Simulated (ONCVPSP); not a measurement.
# Fluorine: generating and testing an ONCV potential

Aim: build the potential from the settings below, then test how well it stands in for the atom: other configurations, scattering, ghost states and the plane-wave cutoff that it needs.

The numbers are computed with ONCVPSP 4.0.1.1 (patched build) (LDA (Perdew-Wang 92), scalar-relativistic, spin-unpolarised reference atom).

### Step 1. Settings

The settings as typed:

```json
{"element": "fluorine (F, Z = 9)", "type": "optimised norm-conserving Vanderbilt (ONCV)", "frozen core": "[He]", "valence charge": "7", "reference configuration": "2s2 2p4.5 (charge +0.5)", "partial waves": "2s: rc 0.50 bohr, ncon 3, nbas 8, qcut 14.8 1/bohr, local; 2p: rc 1.60 bohr, ncon 3, nbas 7, qcut 7.3 1/bohr, 2 projectors, debl 2 Ha; d scattering state at 0.25 Ha: rc 1.60 bohr, ncon 5, nbas 9, qcut 5.1 1/bohr, 1 projector", "local potential": "the s channel", "core correction": "Teter function, fcfact 4.25, rcfact 1.75"}
```

An earlier all-electron run gives the scale for the radii.

All-electron outer shells of the reference configuration (LDA (PZ), scalar-relativistic, ld1.x):

```tsv
shell	level (eV)	outermost node (bohr)	outermost maximum (bohr)
1s	-668.61	–	0.12
2s	-37.92	0.24	0.76
2p	-19.40	–	0.69
```

### Step 2. Generation

F.dat

```
# ATOM AND REFERENCE CONFIGURATION
# atsym  z   nc   nv     iexc    psfile
  F 9.00    1    2  -001012      upf
#
#   n    l    f
    1    0    2.00
    2    0    2.00
    2    1    4.50
#
# PSEUDOPOTENTIAL AND OPTIMIZATION
# lmax
    2
#
#   l,   rc,      ep,       ncon, nbas, qcut
    0    0.50    0.00    3    8   14.80
    1    1.60    0.00    3    7    7.30
    2    1.60    0.25    5    9    5.10
#
# LOCAL POTENTIAL
# lloc, lpopt,  rc(5),   dvloc0
    0    5    0.50    0.00
#
# VANDERBILT-KLEINMAN-BYLANDER PROJECTORs
# l, nproj, debl
    0    0    3.70
    1    2    2.00
    2    1    0.50
#
# MODEL CORE CHARGE
# icmod, fcfact, rcfact
    3    4.25    1.75
#
# LOG DERIVATIVE ANALYSIS
# epsh1, epsh2, depsh
   -3.00    5.00    0.02
#
# OUTPUT GRID
# rlmax, drl
    6.00    0.01
#
# TEST CONFIGURATIONS
# ncnf
    4
# nvcnf
#   n    l    f
    2
    2    0    2.00
    2    1    5.00
#
    2
    2    0    2.00
    2    1    4.00
#
    2
    2    0    2.00
    2    1    3.00
#
    2
    2    0    1.00
    2    1    5.00
#
```

Run with:

```
$ oncvpsp.x < F.dat > F.out
```

Output in F.out (without the consistency checks and plot data):

```text
ONCVPSP  (Optimized Norm-Conservinng Vanderbilt PSeudopotential)
scalar-relativistic version 4.0.1.1, modified

#   n    l    f        energy (Ha)
    1    0    2.00    -2.4570461E+01
    2    0    2.00    -1.3938241E+00
    2    1    4.50    -7.1295680E-01

Reference configufation results
  iterations    24
  all-electron total energy (Ha)   -9.89084297D+01

Begin loop to  construct optimized pseudo wave functions
and semi-local pseudopoentials for all angular momenta

Calculating optimized projector #   1

 for l=   0

    Fraction of norm inside rc  0.096069
    Optimizing pswf for qcut=  14.80 a_B^-1,  ecut= 109.49 Ha
    Residual kinetic energy error=  1.30D-03 Ha

    Energy error per electron        Cutoff
         Ha          eV             Ha
         0.01000     0.27211       37.56
         0.00100     0.02721      120.66
         0.00010     0.00272      760.92
         0.00001     0.00027     1670.15

   Wellstate for l =  1  n =  4
     eigenvalue =   1.2870
     asymptotic potential =   1.7870
     half-point radius =  3.9831

Calculating optimized projector #   1

 for l=   1

    Fraction of norm inside rc  0.853617
    Optimizing pswf for qcut=   7.29 a_B^-1,  ecut=  26.58 Ha
    Residual kinetic energy error=  5.14D-05 Ha

    Energy error per electron        Cutoff
         Ha          eV             Ha
         0.01000     0.27211       18.22
         0.00100     0.02721       22.01
         0.00010     0.00272       25.86
         0.00001     0.00027       67.69

Calculating optimized projector #   2

 for l=   1

    Fraction of norm inside rc  0.102131
    Optimizing pswf for qcut=   7.29 a_B^-1,  ecut=  26.58 Ha
    Residual kinetic energy error=  1.76D-04 Ha

    Energy error per electron        Cutoff
         Ha          eV             Ha
         0.01000     0.27211       18.39
         0.00100     0.02721       23.20
         0.00010     0.00272       29.46
         0.00001     0.00027       81.94

   Wellstate for l =  2  n =  3
     eigenvalue =   0.2500
     asymptotic potential =   0.7500
     half-point radius =  6.0412

Calculating optimized projector #   1

 for l=   2

    Fraction of norm inside rc  0.021889
    Optimizing pswf for qcut=   5.10 a_B^-1,  ecut=  13.02 Ha
    Residual kinetic energy error=  9.42D-05 Ha

    Energy error per electron        Cutoff
         Ha          eV             Ha
         0.01000     0.27211        2.09
         0.00100     0.02721        6.71
         0.00010     0.00272       12.85
         0.00001     0.00027       55.91

Construct Vanderbilt / Kleinmman-Bylander projectors

B matrix Hermiticity error, ll=   1
   1   2   -8.7316E-05

  Orthonormal projector coefficients -5.8316E+00 -1.5110E+00

Model core correction analysis
  based on d2Exc/dn_idn_j

d2excae - all-electron derivatives

   -5.555010D-02   -4.999557D-02
   -4.999660D-02   -4.983319D-02

d2excps - pseudofunction derivatives with no core correction

   -5.694948D-02   -5.281704D-02
   -5.281780D-02   -5.031913D-02

rms 2nd derivative error    2.128041E-03

rmatch, rhocmatch    0.3563   11.7323

Teter function model core charge with specified parameters

d2excps - pseudofunction derivatives with core correction

   -5.238652D-02   -4.962011D-02
   -4.962035D-02   -4.794510D-02

rms 2nd derivative error    1.861162E-03

Pseudoatom total energy  -23.121483

Diagnostic tests using Vanderbilt-Kleinman-Bylander pseudopotentials
  1 or more projectors used as specified by nproj input data

   l    rcore       rmatch      e in        delta e   norm test  slope test

   0   0.5010261   0.5162383  -1.3938241  -0.0001050   0.9999532   1.0001080

   1   1.6086685   1.6575111  -0.7129568  -0.0000492   0.9999977   0.9999511
   1   1.6086685   1.6575111   1.2870432  -0.0001054   1.0001370   1.0001370

   2   1.6086685   1.6575111   0.2500000   0.0000084   1.0000012   1.0000012

 Testing for bound ghosts
   n   l    E NL Schr. Eq   E Basis Diag.   E Cutoff

   2   1       -0.713006       -0.711158     86.02

   3   2       -0.014232        0.371761    131.82

 Testing for highly-localized positive-energy ghosts
       l    <radius>/rc     E Basis Diag.   E Cutoff

Test configuration 0

   n   l     f        eae           eps        diff
   1   0  2.0000  -24.57046056
   2   0  2.0000   -1.39382408   -1.39392912   -1.05D-04
   2   1  4.5000   -0.71295680   -0.71300601   -4.92D-05

    Total energies and differences
      AE_ref= -9.89084297D+01  AE_tst= -9.89084297D+01  dif=  0.00D+00
      PS_ref= -2.31214831D+01  PS_tst= -2.31214831D+01  dif=  1.78D-14
      PSP excitation error= -1.78D-14

Test configuration 1

   n   l     f        eae           eps        diff
   1   0  2.0000  -24.21580463
   2   0  2.0000   -1.08958287   -1.08871975    8.63D-04
   2   1  5.0000   -0.41509348   -0.41755535   -2.46D-03

    Total energies and differences
      AE_ref= -9.89084297D+01  AE_tst= -9.91888721D+01  dif= -2.80D-01
      PS_ref= -2.31214831D+01  PS_tst= -2.34027117D+01  dif= -2.81D-01
      PSP excitation error=  7.86D-04

Test configuration 2

   n   l     f        eae           eps        diff
   1   0  2.0000  -24.97733168
   2   0  2.0000   -1.73003278   -1.72925956    7.73D-04
   2   1  4.0000   -1.04586209   -1.03955602    6.31D-03

    Total energies and differences
      AE_ref= -9.89084297D+01  AE_tst= -9.84701333D+01  dif=  4.38D-01
      PS_ref= -2.31214831D+01  PS_tst= -2.26845351D+01  dif=  4.37D-01
      PSP excitation error=  1.35D-03

Test configuration 3

   n   l     f        eae           eps        diff
   1   0  2.0000  -25.93603064
   2   0  2.0000   -2.48476370   -2.47366973    1.11D-02
   2   1  3.0000   -1.80514109   -1.76954169    3.56D-02

    Total energies and differences
      AE_ref= -9.89084297D+01  AE_tst= -9.70546157D+01  dif=  1.85D+00
      PS_ref= -2.31214831D+01  PS_tst= -2.12878132D+01  dif=  1.83D+00
      PSP excitation error=  2.01D-02

Test configuration 4

   n   l     f        eae           eps        diff
   1   0  2.0000  -24.97478519
   2   0  1.0000   -1.73649635   -1.74690059   -1.04D-02
   2   1  5.0000   -1.04943645   -1.05566655   -6.23D-03

    Total energies and differences
      AE_ref= -9.89084297D+01  AE_tst= -9.77845125D+01  dif=  1.12D+00
      PS_ref= -2.31214831D+01  PS_tst= -2.19940617D+01  dif=  1.13D+00
      PSP excitation error= -3.50D-03
```

Wall time 1.6 s (1 thread of Intel Xeon 6975P-C, shared host).

All-electron and pseudo partial waves u(r) = r·R(r), from the program's wave files:

```
r (bohr)   2p AE   2p PS
   0.080  0.1009  0.0275
   0.160  0.2919  0.1065
   0.240  0.4852  0.2275
   0.320  0.6477  0.3767
   0.400  0.7705  0.5371
   0.480  0.8549  0.6919
   0.560  0.9057  0.8261
   0.640  0.9294  0.9289
   0.720  0.9320  0.9944
   0.800  0.9189  1.0219
   0.880  0.8945  1.0152
   0.960  0.8622  0.9811
   1.040  0.8248  0.9278
   1.120  0.7843  0.8640
   1.200  0.7421  0.7968
   1.280  0.6993  0.7318
   1.360  0.6569  0.6726
   1.440  0.6153  0.6207
   1.520  0.5750  0.5759
   1.600  0.5363  0.5363
   1.680  0.4992  0.4992
   1.760  0.4641  0.4640
   1.840  0.4308  0.4308
   1.920  0.3994  0.3993
   2.000  0.3698  0.3698
   2.080  0.3421  0.3421
```

Densities times 4π (e/bohr³); a dash where the program caps the true core:

| r (bohr) | pseudo valence | true core | model core |
| --- | --- | --- | --- |
| 0.080 | 3.526 | – | 47.33 |
| 0.240 | 7.637 | – | 31 |
| 0.400 | 12.89 | 5.745 | 12.8 |
| 0.560 | 15.13 | 0.4283 | 3.014 |
| 0.720 | 12.67 | 0.03353 | 0.3104 |
| 0.880 | 8.609 | 0.002717 | 0.003784 |
| 1.040 | 5.133 | 0.0002269 | 0.00105 |
| 1.200 | 2.868 | 1.944e-05 | 5.259e-05 |
| 1.360 | 1.594 | 1.714e-06 | 4.762e-05 |
| 1.520 | 0.9192 | 1.74e-07 | 2.554e-06 |
| 1.680 | 0.5478 | 0 | 5e-06 |
| 1.840 | 0.3293 | 0 | 2.081e-07 |
| 2.000 | 0.1993 | 0 | 0 |

### Step 3. The configuration tests of the same run

Energies count from the reference configuration 2s2 2p4.5; the error is all-electron less pseudo.

| valence configuration | charge | ΔE all-electron (eV) | error AE − PS (meV) |
| --- | --- | --- | --- |
| 2s2 2p5 | 0 | -7.631 | +21 |
| 2s2 2p4 | +1 | 11.927 | +37 |
| 2s2 2p3 | +2 | 50.444 | +547 |
| 2s1 2p5 | +1 | 30.583 | -95 |

### Step 4. Does it scatter like the atom?

Taken from the files of the generation run. The phase is arctan(r·R′/R) of the radial function R, unwrapped, with energies in Ha. A pole is an energy at which the radial function vanishes at the test radius. The pseudo phase is shifted by a multiple of π to meet the all-electron one at the reference energy. Levels narrower than the energy grid can be missing from the poles. The last column is the largest difference on the grid between −0.5 and +0.5 Ha.

| channel | radius (bohr) | reference (Ha) | poles AE | poles PS | window around the reference with phases within 0.05 rad (Ha) | largest difference near zero (rad) |
| --- | --- | --- | --- | --- | --- | --- |
| s | 0.51 | -1.39 | none | none | the whole range | 0.005 |
| p | 1.63 | -0.71 | -0.28 | -0.28 | the whole range | 0.000 |
| d | 1.63 | 0.25 | 3.82 | 3.91 | the whole range | 0.000 |

Phases (rad) along the scan:

| E (Ha) | s AE | s PS | p AE | p PS |
| --- | --- | --- | --- | --- |
| -2.98 | 0.329 | 0.325 | 1.190 | 1.190 |
| -2.54 | 0.272 | 0.270 | 1.128 | 1.128 |
| -2.10 | 0.213 | 0.211 | 1.024 | 1.024 |
| -1.66 | 0.151 | 0.151 | 0.806 | 0.806 |
| -1.22 | 0.087 | 0.087 | 0.132 | 0.133 |
| -0.78 | 0.022 | 0.021 | -1.075 | -1.075 |
| -0.34 | -0.044 | -0.046 | -1.536 | -1.536 |
| 0.10 | -0.111 | -0.115 | -1.750 | -1.750 |
| 0.54 | -0.178 | -0.184 | -1.936 | -1.936 |
| 0.98 | -0.244 | -0.254 | -2.194 | -2.194 |
| 1.42 | -0.310 | -0.323 | -2.689 | -2.689 |
| 1.86 | -0.373 | -0.391 | -3.484 | -3.483 |
| 2.30 | -0.435 | -0.457 | -4.035 | -4.032 |
| 2.74 | -0.494 | -0.521 | -4.296 | -4.292 |
| 3.18 | -0.551 | -0.582 | -4.435 | -4.431 |
| 3.62 | -0.606 | -0.641 | -4.522 | -4.517 |
| 4.06 | -0.657 | -0.697 | -4.582 | -4.576 |
| 4.50 | -0.705 | -0.749 | -4.629 | -4.621 |
| 4.94 | -0.751 | -0.799 | -4.667 | -4.657 |

### Step 5. Plane-wave cutoff and ghosts

Read off the output, the cutoffs (Ha) at which the residual kinetic energy of the hardest occupied pseudo-wave falls to 1 and 0.1 mHa per electron: 121 Ha and 761 Ha.

The program's own ghost test: no bound ghost flagged; no localised positive-energy state flagged.

Cutoff (Ha) at which the first wave of each channel reaches a given error (Ha per electron):

| error | s | p | d |
| --- | --- | --- | --- |
| 1.0e-02 | 37.6 | 18.2 | 2.1 |
| 3.2e-03 | 84.0 | 20.2 | 4.0 |
| 1.0e-03 | 120.7 | 22.0 | 6.7 |
| 3.2e-04 | 371.6 | 23.7 | 9.7 |
| 1.0e-04 | 760.9 | 25.9 | 12.9 |
| 3.2e-05 | 1088.0 | 33.5 | 17.6 |
| 1.0e-05 | 1670.1 | 67.7 | 55.9 |

### Step 6. Outcome

```
                                                quantity                  value
  cutoffs for 1 and 0.1 mHa per electron, occupied waves      121 Ha and 761 Ha
                                            bound ghosts             none found
                                          GHOST(+) flags     none at low energy
                            largest test error (AE − PS)  +547 meV, for 2s2 2p3
largest phase difference near zero energy, channels read              0.005 rad
 rms error of d²Exc/dn², without and with the model core      2.13 and 1.86 mHa
```

What this shows: The worst unpolarised test, 2s2 2p3, is off by 547 meV on 50.4 eV; by total energies transferability rates as poor. That test lies far up in energy; among those under 40 eV, nearer to bonding, the largest error is 95 meV. By its cutoff, 121 Ha for the looser tolerance, it is very hard. The tighter tolerance needs 761 Ha, and converged work needs a cutoff nearer that. At the looser tolerance the 2s wave is the slowest; 2p needs 22 Ha. The program's ghost test flags no bound state. Near zero energy the phases of the channels with partial waves agree within 0.005 rad. All of this concerns the isolated atom, not yet a solid.
